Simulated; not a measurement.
**NbAl6: one candidate of a structure search**

The task: take a trial cell of NbAl6 to zero force and stress.

Computed with an electronic-structure code (DFT PBE, scalar-relativistic, plane waves, PAW, unless a step's input says otherwise).

1 further run of the same task is left out (it didn't finish).

### Step 1. The system as given

The structure is cubic, space group Pm-3m (No. 221). Conventional cell: a = 4.822 Å, b = 4.822 Å, c = 4.822 Å, α = 90.00°, β = 90.00°, γ = 90.00°. Al (site symmetry 4mm) is surrounded by 5 Al at 2.00 Å. Nb (site symmetry m-3m) is surrounded by 24 Al at 3.55 Å.

As a file:

```
Al Nb
1.0
     4.82170    0.00000    0.00000
     0.00000    4.82170    0.00000
     0.00000    0.00000    4.82170
Al Nb
6 1
Direct
  0.20700 0.50000 0.50000
  0.50000 0.20700 0.50000
  0.79300 0.50000 0.50000
  0.50000 0.79300 0.50000
  0.50000 0.50000 0.20700
  0.50000 0.50000 0.79300
  0.00000 0.00000 0.00000
```

The cell is invented: species swapped into a database cell of YbB6 (Pm-3m, No. 221), with Nb on the Yb sites and Al on the B sites. The dimensions are guesses.

### Step 2. A first look at the guess

Input file input.yaml:

```yaml
crystal:
  lattice:
    - [4.82170347, 0.0, 0.0]
    - [0.0, 4.82170347, 0.0]
    - [0.0, 0.0, 4.82170347]
  atoms:
    - { symbol: Al, position: [0.207, 0.5, 0.5] }
    - { symbol: Al, position: [0.5, 0.207, 0.5] }
    - { symbol: Al, position: [0.793, 0.5, 0.5] }
    - { symbol: Al, position: [0.5, 0.793, 0.5] }
    - { symbol: Al, position: [0.5, 0.5, 0.207] }
    - { symbol: Al, position: [0.5, 0.5, 0.793] }
    - { symbol: Nb, position: [0.0, 0.0, 0.0] }
basis:
  ecutwfc: 420
kpoints:
  mp_grid: { grid: [4, 4, 4] }
hamiltonian:
  xc: pbe
scf:
  occupations: { method: gaussian, width: 0.1 }
  lower_state_search: "off"
output:
  forces: true
  stress: true
  eigenvalues: true
```

Started as:

```sh
> dft run input.yaml --threads 1 --pin off --max-ram 2048MiB --backend cpu --events-out ev --progress --plain --runs-dir out
```

The program printed, shortened:

```text
Warning: RAYON_NUM_THREADS=1 ignored (pool sized by the plan → 1); use --threads N
[...]
Pseudopotentials: kind: paw
Pseudopotential: Al, paw, valence charge 3, recommended cutoff 420 eV (normal), Al.paw
Pseudopotential: Nb, paw, valence charge 13, recommended cutoff 420 eV (normal), Nb.paw
Functional definition: PBE
[...]
Crystal: 7 atoms, lattice volume = 112.099 Å³
Basis set: ecut = 420 eV, 2109 PW (Γ), exchange–correlation on 72×72×72 points (8 copies of the dense FFT grid, shifted against one another)
Bands: 23, of which v1, the nominal top of the filled ones, is band 16 counted from 1 (15 counted from 0)
Symmetry: 48 space group operations
Space group: Pm-3m (ITA 221), of the structure as read, at distance tolerance 4.8e-5 Å
[...]
E sigma→0 (E₀):  -7745.591732 eV
Entropy (-TS):   -0.049473 eV (-7.068 meV/atom)
Fermi energy:    9.455501 eV
[...]
--- Forces (eV/Å), atoms counted from 1 ---
  atom   1  Al   -12.31024085     0.00000000     0.00000000
  atom   2  Al    -0.00000000   -12.31024085     0.00000000
  atom   3  Al    12.31024085    -0.00000000     0.00000000
  atom   4  Al     0.00000000    12.31024085     0.00000000
  atom   5  Al     0.00000000    -0.00000000   -12.31024085
  atom   6  Al    -0.00000000     0.00000000    12.31024085
  atom   7  Nb    -0.00000000     0.00000000     0.00000000
[...]
--- Stress (GPa, compression-positive) ---
       96.075913       0.000000       0.000000
       -0.000000      96.075913       0.000000
        0.000000       0.000000      96.075913
  P = ⅓ Tr σ = 96.0759 GPa (960.759 kbar)
--- Band table (eV; the first three rows and the last of 10) ---
[... band rows left out ...]
[...]
```

Wall time 1.8 s (1 thread of Arm Neoverse V2, shared host); peak memory 0.34 GiB.

The probe gives pressure 96.1 GPa, largest force 12.31 eV/Å, gap on this mesh none (metal). A guess like this is first relaxed loosely on the coarse mesh.

### Step 3. Coarse relaxation

Edit input.yaml of step 2 so:

```diff
@@ -26 +26,6 @@
   eigenvalues: true
+relax:
+  adjacent_minimum: "off"
+  f_tol: 0.04
+  max_steps: 70
+  cell: { stress_tol: 0.4 }
```

Started as:

```sh
> dft run input.yaml --threads 1 --pin off --max-ram 2048MiB --backend cpu --events-out ev --progress --plain --runs-dir out
```

The program printed:

```text
Warning: RAYON_NUM_THREADS=1 ignored (pool sized by the plan → 1); use --threads N
Engine: dft, aarch64-unknown-linux-gnu
Pseudopotentials: kind: paw
Pseudopotential: Al, paw, valence charge 3, recommended cutoff 420 eV (normal), Al.paw
Pseudopotential: Nb, paw, valence charge 13, recommended cutoff 420 eV (normal), Nb.paw
Functional definition: PBE
  parameter kappa = 0.804
  parameter beta = 0.06672455060314922
  exchange = pbe_x(kappa = kappa, mu = beta*pi^2/3)
  correlation = pbe_c(beta = beta)
Crystal: 7 atoms, lattice volume = 112.099 Å³
Basis set: ecut = 420 eV, 2109 PW (Γ), exchange–correlation on 72×72×72 points (8 copies of the dense FFT grid, shifted against one another)
Bands: 23, of which v1, the nominal top of the filled ones, is band 16 counted from 1 (15 counted from 0)
Symmetry: 48 space group operations
Space group: Pm-3m (ITA 221), of the structure as read, at distance tolerance 4.8e-5 Å
k-points: 10 of 64
Non-local potential: Al, projectors of the file, l = 0: 2, l = 1: 2, l = 2: 1
Non-local potential: Nb, projectors of the file, l = 0: 3, l = 1: 2, l = 2: 2, l = 3: 1
PAW form: soft (Blöchl's): semilocal exchange-correlation on the pseudo side does not see the compensation charge
PAW one-centre angular grid: Al, 110 points (default); XC on 64 Gauss nodes
PAW one-centre angular grid: Nb, 590 points (default); XC on 64 Gauss nodes
Initial density: superposition of atomic densities (neutral atoms: chi_scale 0, normalization atom), corrected by the library's trained network
Initial wavefunctions: pseudopotential atomic-orbital guess
Functional: x = pbe(κ = 0.804, μ = 0.2195149727645171), c = pbe(β = 0.06672455060314922)
SCF iter   1: F=—  HF=-7745.848479 eV  |F-HF|=—  |Δ(HF+E_count)|=         —  Δρ=2.17e-2  dr2=1.84e0  ethr=1.77e-3  ⟨swp⟩=8.0  Hψ=1455  notcnv=0
preconditioner: auto → Kerker (q_TF=auto, 2.202 Å⁻¹)  [metal: Δε(μ)=0.034 eV  Ē_g=5.987 eV  σ=0.100 eV  W_gap=0.19  n_scr=18 (ndim 8)  ℏωp=16.8 eV  f_vac=0.000  D(μ)=8.55/eV (n_scr^D=92)]
SCF iter   2: F=—  HF=-7745.660468 eV  |F-HF|=—  |Δ(HF+E_count)|=   1.88e-1  Δρ=1.05e-2  dr2=4.55e-1  ethr=1.77e-3  ⟨swp⟩=1.3  Hψ=317  notcnv=0  defer=3
SCF iter   3: F=—  HF=-7745.616454 eV  |F-HF|=—  |Δ(HF+E_count)|=   4.40e-2  Δρ=3.24e-3  dr2=2.33e-2  ethr=1.47e-3  ⟨swp⟩=2.9  Hψ=337  notcnv=0  defer=5
SCF iter   4: F=—  HF=-7745.616512 eV  |F-HF|=—  |Δ(HF+E_count)|=   5.77e-5  Δρ=1.41e-3  dr2=8.00e-3  ethr=7.51e-5  ⟨swp⟩=1.5  Hψ=266  notcnv=0  defer=10
SCF iter   5: F=—  HF=-7745.616345 eV  |F-HF|=—  |Δ(HF+E_count)|=   1.67e-4  Δρ=8.64e-4  dr2=3.33e-3  ethr=2.58e-5  ⟨swp⟩=1.0  Hψ=218  notcnv=0  defer=10
SCF iter   6: F=—  HF=-7745.616162 eV  |F-HF|=—  |Δ(HF+E_count)|=   1.83e-4  Δρ=3.85e-4  dr2=6.59e-4  ethr=1.07e-5  ⟨swp⟩=1.0  Hψ=218  notcnv=0  defer=10
SCF iter   7: F=—  HF=-7745.616119 eV  |F-HF|=—  |Δ(HF+E_count)|=   4.35e-5  Δρ=2.33e-5  dr2=2.26e-6  ethr=2.13e-6  ⟨swp⟩=1.0  Hψ=218  notcnv=0  defer=10
SCF iter   8: F=—  HF=-7745.616469 eV  |F-HF|=—  |Δ(HF+E_count)|=   3.50e-4  Δρ=1.55e-5  dr2=5.21e-7  ethr=7.28e-9  ⟨swp⟩=2.5  Hψ=354  notcnv=0  defer=12
SCF iter   9: F=-7745.616469 eV  HF=-7745.616469 eV  |F-HF|=5.58e-8  |Δ(HF+E_count)|=   1.15e-7  Δρ=4.90e-6  dr2=6.81e-8  ethr=3.23e-10  ⟨swp⟩=9.2  Hψ=1205  notcnv=0
SCF 1 converged in 9 iterations: F = -7745.616469 eV  dr2 = 6.81e-8
relax step   1: F+E_penalty+E_count = -7745.61646859 eV  Δ(F+E_penalty+E_count) = +0.000e0 eV  max|allowed force component| = 1.231e1 eV/Å  Δτ_max = 0.0000 Å  P = +96.076 GPa  Ω = 112.099 Å³  (9 SCF iters, dr2 threshold 1.00e-7 eV, accepted)
Crystal: 7 atoms, lattice volume = 129.299 Å³
Basis set: ecut = 420 eV, 2517 PW (Γ), exchange–correlation on 72×72×72 points (8 copies of the dense FFT grid, shifted against one another)
Initial density: handed on by an earlier stage of this run
Initial wavefunctions: those handed on with the density
SCF iter   1: F=—  HF=-7757.968276 eV  |F-HF|=—  |Δ(HF+E_count)|=         —  Δρ=7.05e-2  dr2=2.51e1  ethr=3.10e-3  ⟨swp⟩=7.4  Hψ=1172  notcnv=0
preconditioner: auto → Kerker (q_TF=auto, 2.150 Å⁻¹)  [metal: Δε(μ)=0.052 eV  Ē_g=5.087 eV  σ=0.100 eV  W_gap=0.28  n_scr=18 (ndim 8)  ℏωp=15.7 eV  f_vac=0.000  D(μ)=8.29/eV (n_scr^D=80)]
SCF iter   2: F=—  HF=-7756.429063 eV  |F-HF|=—  |Δ(HF+E_count)|=    1.54e0  Δρ=4.08e-2  dr2=8.88e0  ethr=3.10e-3  ⟨swp⟩=2.3  Hψ=407  notcnv=0  defer=15
SCF iter   3: F=—  HF=-7755.773052 eV  |F-HF|=—  |Δ(HF+E_count)|=   6.56e-1  Δρ=1.19e-2  dr2=3.45e-1  ethr=3.10e-3  ⟨swp⟩=2.1  Hψ=379  notcnv=0  defer=15
SCF iter   4: F=—  HF=-7755.775777 eV  |F-HF|=—  |Δ(HF+E_count)|=   2.72e-3  Δρ=4.45e-3  dr2=9.68e-2  ethr=1.11e-3  ⟨swp⟩=2.5  Hψ=364  notcnv=0  defer=8
SCF iter   5: F=—  HF=-7755.773653 eV  |F-HF|=—  |Δ(HF+E_count)|=   2.12e-3  Δρ=1.61e-3  dr2=1.34e-2  ethr=3.12e-4  ⟨swp⟩=1.0  Hψ=222  notcnv=0  defer=8
SCF iter   6: F=—  HF=-7755.773243 eV  |F-HF|=—  |Δ(HF+E_count)|=   4.09e-4  Δρ=4.49e-4  dr2=9.74e-4  ethr=4.32e-5  ⟨swp⟩=1.0  Hψ=222  notcnv=0  defer=8
SCF iter   7: F=—  HF=-7755.773192 eV  |F-HF|=—  |Δ(HF+E_count)|=   5.11e-5  Δρ=6.86e-5  dr2=2.15e-5  ethr=3.14e-6  ⟨swp⟩=1.0  Hψ=222  notcnv=0  defer=8
SCF iter   8: F=—  HF=-7755.773109 eV  |F-HF|=—  |Δ(HF+E_count)|=   8.33e-5  Δρ=1.28e-5  dr2=3.57e-7  ethr=2.26e-9  ⟨swp⟩=8.7  Hψ=1203  notcnv=0
SCF iter   9: F=-7755.773109 eV  HF=-7755.773109 eV  |F-HF|=1.01e-7  |Δ(HF+E_count)|=   7.16e-9  Δρ=7.17e-6  dr2=1.29e-7  ethr=1.15e-9  ⟨swp⟩=2.0  Hψ=744  notcnv=0
SCF 2 converged in 9 iterations: F = -7755.773109 eV  dr2 = 1.29e-7
relax step   2: F+E_penalty+E_count = -7755.77310893 eV  Δ(F+E_penalty+E_count) = -1.016e1 eV  max|allowed force component| = 2.390e0 eV/Å  Δτ_max = 0.0544 Å  P = +54.407 GPa  Ω = 129.299 Å³  energy of the carried Pulay correction = -6.048e-3 eV  (9 SCF iters, dr2 threshold 7.00e-7 eV, accepted)
Crystal: 7 atoms, lattice volume = 148.139 Å³
Basis set: ecut = 420 eV, 2945 PW (Γ), exchange–correlation on 72×72×72 points (8 copies of the dense FFT grid, shifted against one another)
SCF iter   1: F=—  HF=-7761.787772 eV  |F-HF|=—  |Δ(HF+E_count)|=         —  Δρ=5.50e-2  dr2=1.82e1  ethr=3.10e-3  ⟨swp⟩=6.5  Hψ=1067  notcnv=0
preconditioner: auto → Kerker (q_TF=auto, 2.102 Å⁻¹)  [metal: Δε(μ)=0.006 eV  Ē_g=4.736 eV  σ=0.100 eV  W_gap=0.04  n_scr=26 (ndim 8)  ℏωp=14.6 eV  f_vac=0.000  D(μ)=15.60/eV (n_scr^D=202)]
SCF iter   2: F=—  HF=-7760.914549 eV  |F-HF|=—  |Δ(HF+E_count)|=   8.73e-1  Δρ=2.70e-2  dr2=4.72e0  ethr=3.10e-3  ⟨swp⟩=2.0  Hψ=350  notcnv=0  defer=4
SCF iter   3: F=—  HF=-7760.698742 eV  |F-HF|=—  |Δ(HF+E_count)|=   2.16e-1  Δρ=7.80e-3  dr2=2.00e-1  ethr=3.10e-3  ⟨swp⟩=2.6  Hψ=323  notcnv=0  defer=5
SCF iter   4: F=—  HF=-7760.696799 eV  |F-HF|=—  |Δ(HF+E_count)|=   1.94e-3  Δρ=1.54e-3  dr2=5.35e-3  ethr=6.44e-4  ⟨swp⟩=2.2  Hψ=336  notcnv=0  defer=8
SCF iter   5: F=—  HF=-7760.697816 eV  |F-HF|=—  |Δ(HF+E_count)|=   1.02e-3  Δρ=8.94e-4  dr2=4.54e-3  ethr=1.73e-5  ⟨swp⟩=1.1  Hψ=225  notcnv=0  defer=8
SCF iter   6: F=—  HF=-7760.697670 eV  |F-HF|=—  |Δ(HF+E_count)|=   1.46e-4  Δρ=1.53e-4  dr2=8.52e-5  ethr=1.46e-5  ⟨swp⟩=1.0  Hψ=222  notcnv=0  defer=8
SCF iter   7: F=—  HF=-7760.697662 eV  |F-HF|=—  |Δ(HF+E_count)|=   8.29e-6  Δρ=3.18e-5  dr2=3.10e-6  ethr=2.75e-7  ⟨swp⟩=2.3  Hψ=326  notcnv=0  defer=8
SCF iter   8: F=-7760.697661 eV  HF=-7760.697662 eV  |F-HF|=1.59e-7  |Δ(HF+E_count)|=   9.82e-9  Δρ=8.35e-6  dr2=2.42e-7  ethr=2.26e-9  ⟨swp⟩=8.0  Hψ=996  notcnv=0
SCF 3 converged in 8 iterations: F = -7760.697661 eV  dr2 = 2.42e-7
relax step   3: F+E_penalty+E_count = -7760.69766138 eV  Δ(F+E_penalty+E_count) = -4.925e0 eV  max|allowed force component| = 1.713e0 eV/Å  Δτ_max = 0.0045 Å  P = +32.197 GPa  Ω = 148.139 Å³  energy of the carried Pulay correction = -1.176e-2 eV  (8 SCF iters, dr2 threshold 7.00e-7 eV, accepted)
[... from here on, the SCF cycles and remarks between the steps are left out ...]
relax step   4: F+E_penalty+E_count = -7763.80992805 eV  Δ(F+E_penalty+E_count) = -3.112e0 eV  max|allowed force component| = 4.833e-1 eV/Å  Δτ_max = 0.0058 Å  P = +16.822 GPa  Ω = 168.786 Å³  energy of the carried Pulay correction = -1.717e-2 eV  (9 SCF iters, dr2 threshold 7.00e-7 eV, accepted)
relax step   5: F+E_penalty+E_count = -7765.39816974 eV  Δ(F+E_penalty+E_count) = -1.588e0 eV  max|allowed force component| = 1.033e-1 eV/Å  Δτ_max = 0.0006 Å  P = +6.735 GPa  Ω = 191.258 Å³  energy of the carried Pulay correction = -2.224e-2 eV  (8 SCF iters, dr2 threshold 7.00e-7 eV, accepted)
relax step   6: F+E_penalty+E_count = -7765.84440936 eV  Δ(F+E_penalty+E_count) = -4.462e-1 eV  max|allowed force component| = 8.070e-4 eV/Å  Δτ_max = 0.0022 Å  P = +1.320 GPa  Ω = 209.967 Å³  energy of the carried Pulay correction = -2.594e-2 eV  (9 SCF iters, dr2 threshold 7.00e-7 eV, accepted)
relax step   7: F+E_penalty+E_count = -7765.86674882 eV  Δ(F+E_penalty+E_count) = -2.234e-2 eV  max|allowed force component| = 8.584e-3 eV/Å  Δτ_max = 0.0008 Å  P = +0.148 GPa  Ω = 215.112 Å³  energy of the carried Pulay correction = -2.689e-2 eV  (7 SCF iters, dr2 threshold 7.00e-7 eV, accepted)
relax step   8: F+E_penalty+E_count = -7766.42656973 eV  Δ(F+E_penalty+E_count) = -5.598e-1 eV  max|allowed force component| = 1.071e-2 eV/Å  Δτ_max = 0.0000 Å  P = +2.014 GPa  Ω = 215.112 Å³  stress off target by 2.01e0 GPa  SCF on the basis re-selected at this cell (its energy is not comparable with the rows above)  (8 SCF iters)
relax step   9: F+E_penalty+E_count = -7766.49304405 eV  Δ(F+E_penalty+E_count) = -6.647e-2 eV  max|allowed force component| = 1.313e-2 eV/Å  Δτ_max = 0.0019 Å  P = +0.407 GPa  Ω = 224.347 Å³  energy of the carried Pulay correction = -1.912e-3 eV  (7 SCF iters, dr2 threshold 7.00e-7 eV, accepted)
relax step  10: F+E_penalty+E_count = -7766.49538921 eV  Δ(F+E_penalty+E_count) = -2.345e-3 eV  max|allowed force component| = 5.688e-2 eV/Å  Δτ_max = 0.0024 Å  P = -0.014 GPa  Ω = 227.242 Å³  energy of the carried Pulay correction = -2.674e-3 eV  (6 SCF iters, dr2 threshold 4.14e-7 eV, accepted)
relax step  11: F+E_penalty+E_count = -7766.49575442 eV  Δ(F+E_penalty+E_count) = -3.652e-4 eV  max|allowed force component| = 5.915e-3 eV/Å  Δτ_max = 0.0016 Å  P = -0.007 GPa  Ω = 227.077 Å³  energy of the carried Pulay correction = -2.628e-3 eV  (6 SCF iters, dr2 threshold 2.02e-7 eV, accepted)
iter 1 solved again at ethr=7.29e-6 eV; its pass at ethr=3.10e-3 eV (dr2=2.26e-3 eV) is discarded
SCF iter   1: F=—  HF=-7766.498112 eV  |F-HF|=—  |Δ(HF+E_count)|=         —  Δρ=4.31e-5  dr2=1.50e-6  ethr=7.29e-6  ⟨swp⟩=2.4  Hψ=1716  notcnv=0
eigensolver tolerance schedule: the retry pair's looser diagonalisation over-reported the residual by 1509.76 of it (diagonalisation noise at an unbounded share of the residual, at the tolerance the schedule requests for it); recorded, not acted on — ethr = c·dr2/N_el stays at c = 1.0e-1
preconditioner: auto → Kerker (q_TF=auto, 1.958 Å⁻¹)  [metal: Δε(μ)=0.031 eV  Ē_g=3.909 eV  σ=0.100 eV  W_gap=0.17  n_scr=26 (ndim 8)  ℏωp=11.8 eV  f_vac=0.000  D(μ)=24.90/eV (n_scr^D=340)]
SCF iter   2: F=—  HF=-7766.498370 eV  |F-HF|=—  |Δ(HF+E_count)|=   2.59e-4  Δρ=2.22e-5  dr2=2.26e-7  ethr=4.82e-9  ⟨swp⟩=2.9  Hψ=454  notcnv=0
SCF iter   3: F=—  HF=-7766.498380 eV  |F-HF|=—  |Δ(HF+E_count)|=   9.29e-6  Δρ=2.71e-6  dr2=4.64e-9  ethr=7.30e-10  ⟨swp⟩=2.0  Hψ=341  notcnv=0
iter 4 did not close the SCF: its close was put off for the readings that it lacked (scf_convergence_deferred on its scf_iter line)
SCF iter   4: F=-7766.498380 eV  HF=-7766.498380 eV  |F-HF|=7.48e-9  |Δ(HF+E_count)|=   9.17e-8  Δρ=9.13e-7  dr2=7.32e-10  ethr=1.50e-11  ⟨swp⟩=2.1  Hψ=345  notcnv=0
iter 5 did not close the SCF: its close was put off for the readings that it lacked (scf_convergence_deferred on its scf_iter line)
SCF iter   5: F=-7766.498380 eV  HF=-7766.498380 eV  |F-HF|=1.20e-10  |Δ(HF+E_count)|=   7.72e-9  Δρ=2.83e-7  dr2=9.12e-11  ethr=2.36e-12  ⟨swp⟩=2.0  Hψ=347  notcnv=0
SCF iter   6: F=-7766.498380 eV  HF=-7766.498380 eV  |F-HF|=9.09e-13  |Δ(HF+E_count)|=  1.47e-10  Δρ=7.02e-8  dr2=9.39e-12  ethr=1.00e-12  ⟨swp⟩=2.4  Hψ=678  notcnv=0
SCF 12 converged in 6 iterations: F = -7766.498380 eV  dr2 = 9.39e-12
relax step  12: F+E_penalty+E_count = -7766.49837987 eV  Δ(F+E_penalty+E_count) = -2.625e-3 eV  max|allowed force component| = 5.259e-3 eV/Å  Δτ_max = 0.0000 Å  P = -0.008 GPa  Ω = 227.077 Å³  stress off target by 7.57e-3 GPa  SCF on the basis re-selected at this cell (its energy is not comparable with the rows above)  (6 SCF iters)
basis re-selected at this cell: Δ(F+E_penalty+E_count) = -2.625e-3 eV, ΔP = -0.000 GPa vs the last step (what re-selecting the basis moved, of the pressure what is left beyond the Pulay correction that the steps carried, after the strain that the cell walked since its last selection, with what the two solves' SCF thresholds leave and, on support functions, any second-order correction that the steps lacked; it is no measure of the basis error at this ecutwfc). This SCF's stress stands 7.57e-3 GPa from its target on what of the cell is left free (relax.cell.stress_tol is 4.00e-1 GPa) and its largest allowed force component is 5.26e-3 eV/Å (relax.f_tol is 4.00e-2 eV/Å): within both
SCF converged after 6 iterations
Free energy (F): -7766.498380 eV
Harris-Foulkes:  -7766.498380 eV  (|F-HF|=9.09e-13)
Internal energy: -7766.373875 eV  (E = F + TS)
E sigma→0 (E₀):  -7766.436128 eV
Entropy (-TS):   -0.124505 eV (-17.786 meV/atom)
Fermi energy:    2.888280 eV
--- Per-component energies (eV) ---
  E_band       = -278.862723
  E_kinetic    = 510.920190
  E_local      = -1614.616335  (includes V_loc(G=0)·N_el)
  E_nonlocal   = 192.322243
  E_hartree    = 564.642620
  E_xc         = -397.791454
  E_vxc        = -364.754446  (∫ρ·V_xc dr)
  E_paw        = -5880.315057  (= ΣΔE_a)
  E_vpaw       = -132.019677  (= ΣTr[D̂ρ^β])
  E_aug_tail   = -0.000006  (compensation charges beyond the density's cutoff)
  E_ewald      = -1141.536076
  E_smearing   = -0.124505  (= −TS)
  E_closure    = 0.000000  (closes the sum)
  Σ components = -7766.498380   (vs F -7766.498380, Δ=0.00e0)
--- Forces (eV/Å), atoms counted from 1 ---
  atom   1  Al     0.00525910    -0.00000000    -0.00000000
  atom   2  Al     0.00000000     0.00525910    -0.00000000
  atom   3  Al    -0.00525910     0.00000000     0.00000000
  atom   4  Al    -0.00000000    -0.00525910     0.00000000
  atom   5  Al     0.00000000     0.00000000     0.00525910
  atom   6  Al    -0.00000000    -0.00000000    -0.00525910
  atom   7  Nb    -0.00000000     0.00000000     0.00000000
  max |Σ_I F_I| component: 1.30e-17 eV/Å
--- Stress (GPa, compression-positive) ---
       -0.007567      -0.000000       0.000000
       -0.000000      -0.007567      -0.000000
        0.000000      -0.000000      -0.007567
  P = ⅓ Tr σ = -0.0076 GPa (-0.076 kbar)
--- Band table (eV; the first three rows and the last of 10) ---
  k-point 0: bands = ["-53.0778", "-29.1088", "-29.1088", "-29.1088", "-5.7961", "-1.1156", "-1.1156", "-1.1156", "-0.9964", "-0.9964", "-0.2483", "2.6080", "2.6080", "2.6080", "2.8669", "2.8669", "3.3506", "3.6526", "3.6526", "3.6526", "4.7017", "4.7017", "4.7017"]
  k-point 1: bands = ["-53.0778", "-29.1088", "-29.1088", "-29.1088", "-5.6937", "-2.3750", "-1.0524", "-1.0524", "-0.9601", "-0.4303", "1.0082", "2.3712", "2.3712", "2.6741", "2.7071", "2.8082", "2.9442", "3.0678", "3.0678", "3.5242", "4.6771", "5.0900", "5.0900"]
  k-point 2: bands = ["-53.0778", "-29.1088", "-29.1088", "-29.1088", "-5.5725", "-2.9329", "-0.9827", "-0.9827", "-0.9220", "-0.3048", "2.0815", "2.0815", "2.1073", "2.4959", "2.7396", "2.8524", "2.8540", "2.8540", "3.1140", "3.3492", "4.6612", "4.8418", "5.4547"]
  k-point 9: bands = ["-53.0778", "-29.1088", "-29.1088", "-29.1088", "-5.0802", "-2.7125", "-2.7125", "-2.7125", "1.1153", "1.1153", "1.1153", "2.5666", "2.7010", "2.7010", "2.7010", "2.9738", "2.9738", "2.9934", "2.9934", "2.9934", "5.0800", "5.2963", "5.2963"]
--- Relaxed structure (10 steps of the walk, 10 accepted, 2 SCFs on fresh bases) ---
  F+E_penalty+E_count = -7766.49837987 eV   max|allowed force component| = 5.259e-3 eV/Å   (the final SCF, on the basis selected at the relaxed cell)
  cell:  # Å, volume = 227.0774 Å³
    - [6.100863468783464, 3.1296361596292583e-34, 2.8246972517679465e-33]
    - [-1.099385009921047e-33, 6.100863468783463, 3.851859888774472e-34]
    - [1.0271626370065262e-33, 3.851859888774472e-34, 6.100863468783463]
  atoms:
    - { symbol: Al, position: [0.1967414517385168, 0.5, 0.5] }
    - { symbol: Al, position: [0.5, 0.19674145173851676, 0.5] }
    - { symbol: Al, position: [0.8032585482614832, 0.5, 0.5] }
    - { symbol: Al, position: [0.5, 0.8032585482614831, 0.5] }
    - { symbol: Al, position: [0.5, 0.5, 0.19674145173851681] }
    - { symbol: Al, position: [0.5, 0.5, 0.8032585482614831] }
    - { symbol: Nb, position: [-1.7988699292377024e-19, -1.252784415004817e-19, -4.9147696280958365e-19] }
```

It took 28 s on 1 thread of Arm Neoverse V2, shared host; peak memory 0.42 GiB.

Relaxation path:

```
step  E - E(step 1) (eV/cell)  largest force component (eV/Å)  pressure (GPa)  volume (Å³)
   1                   0.0000                         12.3102           96.08       112.10
   2                 -10.1566                          2.3899           54.41       129.30
   3                 -15.0812                          1.7134           32.20       148.14
   4                 -18.1935                          0.4833           16.82       168.79
   5                 -19.7817                          0.1033            6.73       191.26
   6                 -20.2279                          0.0008            1.32       209.97
   7                 -20.2503                          0.0086            0.15       215.11
   8                 -20.8101                          0.0107            2.01       215.11
   9                 -20.8766                          0.0131            0.41       224.35
  10                 -20.8789                          0.0569           -0.01       227.24
  11                 -20.8793                          0.0059           -0.01       227.08
  12                 -20.8819                          0.0053           -0.01       227.08
```

Step 1 is the start. Steps 8, 12 each repeat the geometry before them on a plane-wave basis chosen anew, so the energy can jump there without any move.

|  | before | after | change |
| --- | --- | --- | --- |
| a (Å) | 4.822 | 6.101 | +26.5 % |
| b (Å) | 4.822 | 6.101 | +26.5 % |
| c (Å) | 4.822 | 6.101 | +26.5 % |
| volume (Å³/atom) | 16.01 | 32.44 | +102.6 % |
| shortest distance (Å) | 1.996 | 2.401 | +20.3 % |
| space group (0.01 Å) | Pm-3m | Pm-3m | same |

Forces and stress were held to the start's 48 operations: a distortion of lower symmetry was not tested.

(Continued in part 2 of 2.)
